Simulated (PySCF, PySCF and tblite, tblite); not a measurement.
**3-methyl-5-isoxazolecarboxylic acid (C₅H₅NO₃): a path driven as rotation about a bond, and NMR exchange**

How fast is rotation about a bond in 3-methyl-5-isoxazolecarboxylic acid (C₅H₅NO₃) (`Cc1cc(C(=O)O)on1`), and when do the exchanging lines merge?

Programs: PySCF 2.14.0 with density-fitted response routines of our own, and tblite 0.8.0. All values are computed, except where a source is named. Atoms count from 0 throughout.

## 1. The starting structure

14 atoms, charge 0, multiplicity 1; geometry from: force field or distance geometry start.

Bonds of the start (Å): C0–C1 1.47, C0–H10 1.10, C0–H11 1.10, C0–H9 1.10, C1–C2 1.43, C1–N8 1.33, C2–C3 1.38, C2–H12 1.09, C3–C4 1.43, C3–O7 1.35, C4–O5 1.21, C4–O6 1.36, O6–H13 0.98, O7–N8 1.39.

## 2. GFN2-xTB relaxation, start minimum

The job: settings as JSON, then the geometry in Å.

```
{"job": {"xc": "GFN2-xTB", "basis": "xTB", "kind": "relax"}, "charge": 0, "multiplicity": 1}
C     -2.589400    -0.454600     0.402600
C     -1.197200    -0.315800    -0.049500
C     -0.102600     0.287500     0.635000
C      0.959800     0.141200    -0.226000
C      2.327900     0.536600    -0.092900
O      2.840900     1.138100     0.828700
O      3.069800     0.187000    -1.177500
O      0.547300    -0.528600    -1.325700
N     -0.804700    -0.822500    -1.219500
H     -2.750400     0.005500     1.390900
H     -3.275500     0.039000    -0.306000
H     -2.885400    -1.509700     0.477900
H     -0.110200     0.780200     1.605400
H      3.969100     0.515600    -0.965700
```

Command:

```console
$ OMP_NUM_THREADS=1 python ens_run.py task.json out
```

The driver reads the study from task.json and runs its stages one after another.

Standard output:

```text
step      E/eV     max force
  0    -771.06586    2.265
  1    -771.18077    1.097
  2    -771.19899    0.785
  3    -771.20991    0.349
  4    -771.21711    0.266
  5    -771.22323    0.232
  6    -771.22651    0.157
  7    -771.22907    0.106
  8    -771.22979    0.071
  9    -771.23001    0.043
 10    -771.23014    0.049
 11    -771.23026    0.034
 12    -771.23034    0.019
 13    -771.23038    0.014
 14    -771.23040    0.012
 15    -771.23042    0.008
 16    -771.23042    0.009
 17    -771.23043    0.009
 18    -771.23044    0.007
 19    -771.23044    0.006
 20    -771.23045    0.006
 21    -771.23045    0.005
 22    -771.23046    0.005
 23    -771.23046    0.005
 24    -771.23047    0.007
 25    -771.23048    0.008
 26    -771.23049    0.007
 27    -771.23049    0.007
 28    -771.23050    0.005
 29    -771.23050    0.003
 30    -771.12832    1.359
 31    -771.20104    0.890
 32    -771.22279    0.714
 33    -771.23157    0.293
 34    -771.23333    0.070
 35    -771.23379    0.049
 36    -771.23387    0.024
 37    -771.23392    0.018
 38    -771.23396    0.013
 39    -771.23399    0.013
 40    -771.23400    0.013
 41    -771.23402    0.012
 42    -771.23404    0.010
 43    -771.23406    0.018
 44    -771.23409    0.026
 45    -771.23414    0.030
 46    -771.23422    0.030
 47    -771.23431    0.032
 48    -771.23442    0.044
 49    -771.23458    0.055
 50    -771.23479    0.058
 51    -771.23504    0.047
 52    -771.23532    0.043
 53    -771.23564    0.052
 54    -771.23611    0.063
 55    -771.23678    0.074
 56    -771.23756    0.093
 57    -771.23816    0.140
 58    -771.20760    0.773
 59    -771.23906    0.069
 60    -771.23952    0.067
 61    -771.24160    0.156
 62    -771.24227    0.063
 63    -771.24292    0.062
 64    -771.24420    0.132
 65    -771.24501    0.060
 66    -771.24567    0.050
 67    -771.24629    0.058
 68    -771.24648    0.033
 69    -771.24663    0.031
 70    -771.24694    0.037
 71    -771.24709    0.036
 72    -771.24738    0.040
 73    -771.24752    0.028
 74    -771.24762    0.028
 75    -771.24771    0.033
 76    -771.24785    0.038
 77    -771.24806    0.027
 78    -771.24826    0.029
 79    -771.24841    0.029
 80    -771.24853    0.036
 81    -771.24861    0.023
 82    -771.24869    0.017
 83    -771.24874    0.016
 84    -771.24877    0.014
 85    -771.24882    0.014
 86    -771.24885    0.013
 87    -771.24888    0.013
 88    -771.24891    0.014
 89    -771.24895    0.015
 90    -771.24899    0.016
 91    -771.24903    0.019
 92    -771.24909    0.021
 93    -771.24918    0.027
 94    -771.24924    0.024
 95    -771.24928    0.017
 96    -771.24931    0.014
 97    -771.24933    0.015
 98    -771.24935    0.015
 99    -771.24938    0.012
100    -771.24939    0.010
101    -771.24941    0.009
102    -771.24942    0.008
103    -771.24943    0.010
104    -771.24944    0.012
105    -771.24946    0.012
106    -771.24949    0.012
107    -771.24952    0.014
108    -771.24957    0.018
109    -771.24962    0.018
110    -771.24967    0.014
111    -771.24970    0.010
112    -771.24971    0.006
113    -771.24972    0.006
114    -771.24972    0.005
115    -771.24972    0.005
116    -771.24973    0.006
117    -771.24973    0.006
118    -771.24973    0.004
119    -771.24973    0.003
```

Relaxing gained 0.184 eV and moved the atoms by 0.43 Å on average (rms).

## 3. Relaxed scan, rotation

The job: settings as JSON, then the geometry in Å.

```
{"job": {"xc": "GFN2-xTB", "basis": "xTB", "coordinate": [["t", [2, 3, 4, 5], 0.25], ["t", [2, 3, 4, 6], 0.25], ["t", [7, 3, 4, 5], 0.25], ["t", [7, 3, 4, 6], 0.25]], "kind": "drive"}, "charge": 0, "multiplicity": 1}
C     -2.603094    -0.452226     0.403890
C     -1.206881    -0.286247    -0.064197
C     -0.087115     0.173234     0.673477
C      0.940335     0.129962    -0.235286
C      2.357749     0.487267    -0.073967
O      2.827996     0.895488     0.956560
O      3.062131     0.310726    -1.191160
O      0.469604    -0.317247    -1.411714
N     -0.843855    -0.567070    -1.291388
H     -2.997979     0.502122     0.747580
H     -3.217452    -0.826357    -0.409146
H     -2.636960    -1.152573     1.236449
H     -0.040018     0.483498     1.695312
H      3.990071     0.556485    -1.049175
```

Standard output:

```text
point  coordinate     E/eV
  0    104.700     -771.23792
  1    119.600     -771.20997
  2    134.400     -771.16578
  3    149.500     -771.12154
  4    164.600     -771.08483
  5    179.800     -771.06689
  6    195.000     -771.07289
  7    210.200     -771.09922
  8    225.200     -771.13860
  9    240.200     -771.17324
 10    255.000     -771.19659
 11    269.800     -771.20378
```

The highest point is number 5, 3.9 kcal/mol above the first.

## 4. Nudged elastic band, leg 1

The job, as its differences from that of step 3:

```diff
@@ -1,2 +1,2 @@
-{"job": {"xc": "GFN2-xTB", "basis": "xTB", "coordinate": [["t", [2, 3, 4, 5], 0.25], ["t", [2, 3, 4, 6], 0.25], ["t", [7, 3, 4, 5], 0.25], ["t", [7, 3, 4, 6], 0.25]], "kind": "drive"}, "charge": 0, "multiplicity": 1}
+{"job": {"xc": "GFN2-xTB", "basis": "xTB", "kind": "neb"}, "charge": 0, "multiplicity": 1}
 C     -2.603094    -0.452226     0.403890
```

Standard output:

```text
image   E - E0 / eV
  0       0.0000
  1       0.0515
  2       0.1522
  3       0.1789
  4       0.1030
  5       0.0459
  6       0.0325
```

The highest point is number 3, 4.1 kcal/mol above the first.

## 5. Saddle search, leg 1

The job: settings as JSON, then the geometry in Å.

```
{"job": {"xc": "GFN2-xTB", "basis": "xTB", "kind": "saddle"}, "charge": 0, "multiplicity": 1}
C     -2.607537    -0.307748     0.379270
C     -1.185734    -0.385920    -0.033525
C     -0.082526     0.345344     0.488771
C      0.982072    -0.126851    -0.223455
C      2.440458     0.181445    -0.158779
O      3.259795    -0.508361     0.376927
O      2.716702     1.336625    -0.762017
O      0.557786    -1.056461    -1.093563
N     -0.775910    -1.199036    -0.969403
H     -2.887450     0.721278     0.590665
H     -3.238121    -0.708897    -0.408330
H     -2.761186    -0.898596     1.281669
H     -0.088623     1.084864     1.261257
H      3.670272     1.522314    -0.729487
```

Standard output:

```text
step      E/eV     max force
  0    -771.07086   0.0218
  1    -771.06904   0.1965
  2    -771.07021   0.0342
  3    -771.06994   0.0563
  4    -771.07003   0.0419
  5    -771.07035   0.1226
  6    -771.07046   0.0139
  7    -771.07093   0.0302
  8    -771.07131   0.0314
  9    -771.07158   0.0313
 10    -771.07172   0.0210
 11    -771.07178   0.0054
 12    -771.07178   0.0022
lowest wavenumbers (cm-1): -61.8 90.9 99.9 145.6 253.3 318.9
```

Point group C1; 1 imaginary mode, 62i cm⁻¹, carried by O6, O5, O7, N8. Steps downhill from it reached both ends.

## 6. Shieldings, start: PBE0/pcSseg-1

The job: settings as JSON, then the geometry in Å.

```
{"job": {"kind": "nmr", "xc": "PBE0", "basis": "pcSseg-1", "pop": false}, "charge": 0, "multiplicity": 1}
C     -2.603094    -0.452226     0.403890
C     -1.206881    -0.286247    -0.064197
C     -0.087115     0.173234     0.673477
C      0.940335     0.129962    -0.235286
C      2.357749     0.487267    -0.073967
O      2.827996     0.895488     0.956560
O      3.062131     0.310726    -1.191160
O      0.469604    -0.317247    -1.411714
N     -0.843855    -0.567070    -1.291388
H     -2.997979     0.502122     0.747580
H     -3.217452    -0.826357    -0.409146
H     -2.636960    -1.152573     1.236449
H     -0.040018     0.483498     1.695312
H      3.990071     0.556485    -1.049175
```

Standard output:

```text
coarse grid: 12856 points
cycle   1  E = -473.1005327505  dE =  1.943e+00  |g| = 9.826e-01  |ddm| = 3.722e+00
cycle   2  E = -472.7191743882  dE =  3.814e-01  |g| = 1.737e+00  |ddm| = 2.343e+00
cycle   3  E = -473.2612428516  dE = -5.421e-01  |g| = 3.157e-01  |ddm| = 1.729e+00
cycle   4  E = -473.2780424355  dE = -1.680e-02  |g| = 1.096e-01  |ddm| = 2.873e-01
cycle   5  E = -473.2799527051  dE = -1.910e-03  |g| = 2.820e-02  |ddm| = 7.833e-02
cycle   6  E = -473.2800752548  dE = -1.225e-04  |g| = 1.442e-02  |ddm| = 2.786e-02
cycle   7  E = -473.2801157115  dE = -4.046e-05  |g| = 3.461e-03  |ddm| = 1.247e-02
cycle   8  E = -473.2801180724  dE = -2.361e-06  |g| = 8.386e-04  |ddm| = 2.810e-03
final grid: 127520 points
cycle   9  E = -473.3620502969  dE = -1.443e-05  |g| = 1.525e-02  |ddm| = 2.982e-02
cycle  10  E = -473.3619635815  dE =  8.672e-05  |g| = 2.675e-02  |ddm| = 2.707e-02
cycle  11  E = -473.3620908788  dE = -1.273e-04  |g| = 2.663e-03  |ddm| = 1.853e-02
cycle  12  E = -473.3620922682  dE = -1.389e-06  |g| = 4.032e-04  |ddm| = 1.887e-03
cycle  13  E = -473.3620922954  dE = -2.712e-08  |g| = 1.495e-04  |ddm| = 3.442e-04
cycle  14  E = -473.3620923001  dE = -4.711e-09  |g| = 4.826e-05  |ddm| = 1.358e-04
cycle  15  E = -473.3620923005  dE = -4.072e-10  |g| = 2.040e-05  |ddm| = 4.846e-05
converged SCF energy = -473.3620923005

GIAO shielding tensors (ppm)
atom      isotropic    diamagn.    paramagn.     s11        s22        s33       span
  0 C      173.362     245.136     -71.774    161.091    169.292    189.702     28.611
  1 C       22.389     258.877    -236.488    -71.960     14.311    124.815    196.775
  2 C       64.943     255.726    -190.783    -19.320     61.911    152.239    171.560
  3 C       17.416     257.399    -239.983    -58.160     18.404     92.004    150.164
  4 C       24.897     244.657    -219.760    -75.174     72.812     77.054    152.228
  5 O      -85.308     402.566    -487.874   -288.431   -233.201    265.707    554.137
  6 O      131.081     388.372    -257.291    -14.627    165.127    242.742    257.369
  7 O      -68.533     398.818    -467.351   -200.999   -151.828    147.228    348.226
  8 N     -157.858     321.785    -479.643   -411.890   -112.742     51.059    462.949
  9 H       29.232      27.534       1.698     24.953     27.449     35.294     10.341
 10 H       28.889      26.655       2.234     24.233     27.578     34.857     10.623
 11 H       29.233      27.529       1.704     24.948     27.461     35.292     10.344
 12 H       24.477      34.076      -9.599     22.027     23.753     27.650      5.624
 13 H       25.123      27.187      -2.064     20.360     21.780     33.228     12.867
```

Run time: 64 s. Hardware: 1 thread of Intel Xeon at 2.50GHz, shared host; peak memory 0.8 GiB.

This run: HOMO -8.14 eV, LUMO -1.86 eV; dipole 1.48 D.

## 7. Shieldings, saddle of leg 1: PBE0/pcSseg-1

The job: settings as JSON, then the geometry in Å.

```
{"job": {"kind": "nmr", "xc": "PBE0", "basis": "pcSseg-1", "pop": false}, "charge": 0, "multiplicity": 1}
C     -2.606231    -0.311809     0.381692
C     -1.189634    -0.377618    -0.048599
C     -0.071301     0.276427     0.540339
C      0.978105    -0.120372    -0.235770
C      2.436962     0.183958    -0.146038
O      3.235025    -0.477555     0.453643
O      2.734580     1.306098    -0.798079
O      0.533426    -0.938368    -1.202416
N     -0.800741    -1.084812    -1.074311
H     -2.957212     0.718389     0.356756
H     -3.215672    -0.918260    -0.281106
H     -2.703732    -0.679763     1.401626
H     -0.058755     0.923634     1.391250
H      3.685179     1.500051    -0.738988
```

Standard output:

```text
coarse grid: 12856 points
cycle   1  E = -473.0854271670  dE =  1.945e+00  |g| = 9.873e-01  |ddm| = 3.676e+00
cycle   2  E = -472.6774037400  dE =  4.080e-01  |g| = 1.786e+00  |ddm| = 1.959e+00
cycle   3  E = -473.2492605491  dE = -5.719e-01  |g| = 3.239e-01  |ddm| = 1.433e+00
cycle   4  E = -473.2670131755  dE = -1.775e-02  |g| = 1.104e-01  |ddm| = 2.624e-01
cycle   5  E = -473.2690372507  dE = -2.024e-03  |g| = 2.212e-02  |ddm| = 7.656e-02
cycle   6  E = -473.2691313662  dE = -9.412e-05  |g| = 7.980e-03  |ddm| = 2.093e-02
cycle   7  E = -473.2691421297  dE = -1.076e-05  |g| = 2.947e-03  |ddm| = 6.544e-03
cycle   8  E = -473.2691436231  dE = -1.493e-06  |g| = 1.015e-03  |ddm| = 2.614e-03
final grid: 127520 points
cycle   9  E = -473.3509408251  dE = -1.777e-05  |g| = 1.414e-02  |ddm| = 3.062e-02
cycle  10  E = -473.3508731495  dE =  6.768e-05  |g| = 2.415e-02  |ddm| = 2.260e-02
cycle  11  E = -473.3509751786  dE = -1.020e-04  |g| = 2.885e-03  |ddm| = 1.523e-02
cycle  12  E = -473.3509767492  dE = -1.571e-06  |g| = 4.678e-04  |ddm| = 2.006e-03
cycle  13  E = -473.3509767859  dE = -3.666e-08  |g| = 1.755e-04  |ddm| = 3.940e-04
cycle  14  E = -473.3509767910  dE = -5.091e-09  |g| = 7.790e-05  |ddm| = 1.548e-04
cycle  15  E = -473.3509767921  dE = -1.109e-09  |g| = 1.893e-05  |ddm| = 6.430e-05
cycle  16  E = -473.3509767922  dE = -7.640e-11  |g| = 6.088e-06  |ddm| = 2.135e-05
converged SCF energy = -473.3509767922

GIAO shielding tensors (ppm)
atom      isotropic    diamagn.    paramagn.     s11        s22        s33       span
  0 C      173.567     245.309     -71.741    160.723    170.191    189.788     29.065
  1 C       24.376     257.953    -233.577    -69.687     18.566    124.248    193.935
  2 C       75.211     255.827    -180.616      0.307     76.398    148.928    148.622
  3 C       16.672     257.428    -240.755    -69.854     12.312    107.559    177.413
  4 C       19.243     245.861    -226.618    -90.614     69.099     79.244    169.857
  5 O     -143.686     399.307    -542.994   -419.387   -275.135    263.464    682.850
  6 O      112.266     390.303    -278.037    -44.122    152.283    228.638    272.760
  7 O      -59.602     398.819    -458.421   -167.477   -142.201    130.871    298.348
  8 N     -140.008     322.037    -462.046   -365.855   -110.130     55.960    421.816
  9 H       29.275      27.714       1.561     24.910     27.543     35.374     10.465
 10 H       28.905      26.559       2.346     24.260     27.527     34.928     10.668
 11 H       29.262      27.508       1.754     24.909     27.453     35.422     10.513
 12 H       25.349      33.768      -8.419     23.165     24.818     28.064      4.899
 13 H       24.793      27.584      -2.791     18.814     22.366     33.197     14.382
```

It took 66 s on 1 thread of Intel Xeon at 2.50GHz, shared host; peak memory 0.82 GiB.

Key values: HOMO -7.89 eV, LUMO -0.73 eV; dipole 3.45 D.

## 8. Shieldings, end: PBE0/pcSseg-1

The job: settings as JSON, then the geometry in Å.

```
{"job": {"kind": "nmr", "xc": "PBE0", "basis": "pcSseg-1", "pop": false}, "charge": 0, "multiplicity": 1}
C     -2.582827    -0.263174     0.381208
C     -1.164666    -0.435948    -0.012976
C     -0.070642     0.422124     0.260140
C      0.994763    -0.211701    -0.329335
C      2.417061     0.157800    -0.408573
O      3.278134    -0.474583    -0.954712
O      2.643197     1.320636     0.221351
O      0.567229    -1.348645    -0.902933
N     -0.752838    -1.472063    -0.701457
H     -2.976468     0.663172    -0.033368
H     -3.166244    -1.101201     0.012785
H     -2.666273    -0.212167     1.465384
H     -0.066010     1.346446     0.796971
H      3.584503     1.550294     0.160037
```

Standard output:

```text
coarse grid: 12856 points
cycle   1  E = -473.0978282994  dE =  1.943e+00  |g| = 9.858e-01  |ddm| = 3.726e+00
cycle   2  E = -472.6957447541  dE =  4.021e-01  |g| = 1.770e+00  |ddm| = 2.274e+00
cycle   3  E = -473.2598832269  dE = -5.641e-01  |g| = 3.229e-01  |ddm| = 1.688e+00
cycle   4  E = -473.2775230081  dE = -1.764e-02  |g| = 1.080e-01  |ddm| = 2.886e-01
cycle   5  E = -473.2794871686  dE = -1.964e-03  |g| = 2.424e-02  |ddm| = 8.862e-02
cycle   6  E = -473.2795897387  dE = -1.026e-04  |g| = 1.214e-02  |ddm| = 2.755e-02
cycle   7  E = -473.2796194784  dE = -2.974e-05  |g| = 3.775e-03  |ddm| = 1.088e-02
cycle   8  E = -473.2796223549  dE = -2.877e-06  |g| = 8.692e-04  |ddm| = 2.912e-03
final grid: 127520 points
cycle   9  E = -473.3610005026  dE = -1.447e-05  |g| = 1.503e-02  |ddm| = 3.081e-02
cycle  10  E = -473.3609086085  dE =  9.189e-05  |g| = 2.703e-02  |ddm| = 2.713e-02
cycle  11  E = -473.3610389991  dE = -1.304e-04  |g| = 3.333e-03  |ddm| = 1.923e-02
cycle  12  E = -473.3610412117  dE = -2.213e-06  |g| = 4.495e-04  |ddm| = 2.518e-03
cycle  13  E = -473.3610412453  dE = -3.359e-08  |g| = 1.760e-04  |ddm| = 3.934e-04
cycle  14  E = -473.3610412507  dE = -5.447e-09  |g| = 8.129e-05  |ddm| = 1.822e-04
cycle  15  E = -473.3610412520  dE = -1.267e-09  |g| = 2.066e-05  |ddm| = 7.178e-05
cycle  16  E = -473.3610412521  dE = -9.504e-11  |g| = 5.336e-06  |ddm| = 2.249e-05
converged SCF energy = -473.3610412521

GIAO shielding tensors (ppm)
atom      isotropic    diamagn.    paramagn.     s11        s22        s33       span
  0 C      173.312     245.059     -71.747    160.973    169.278    189.685     28.712
  1 C       22.547     258.170    -235.624    -71.563     15.082    124.121    195.683
  2 C       66.285     255.325    -189.040    -14.310     62.723    150.443    164.753
  3 C       18.589     255.364    -236.775    -57.464     18.327     94.904    152.368
  4 C       25.730     244.852    -219.122    -80.617     75.833     81.975    162.592
  5 O      -95.004     397.521    -492.524   -329.821   -246.584    291.395    621.216
  6 O      133.505     392.276    -258.771     -6.284    145.859    260.941    267.225
  7 O      -71.403     398.056    -469.459   -200.132   -161.463    147.386    347.519
  8 N     -159.211     321.274    -480.486   -410.592   -124.270     57.228    467.820
  9 H       29.250      27.544       1.706     24.963     27.510     35.278     10.315
 10 H       28.876      26.423       2.453     24.210     27.503     34.915     10.705
 11 H       29.249      27.541       1.708     24.965     27.504     35.278     10.313
 12 H       24.687      33.725      -9.038     22.093     23.841     28.128      6.035
 13 H       25.345      28.025      -2.680     20.498     21.921     33.615     13.117
```

Run time: 63 s. Hardware: 1 thread of Intel Xeon at 2.50GHz, shared host; peak memory 0.89 GiB.

This run: HOMO -8.18 eV, LUMO -1.87 eV; dipole 4.57 D.

[end of part 1 of 2]
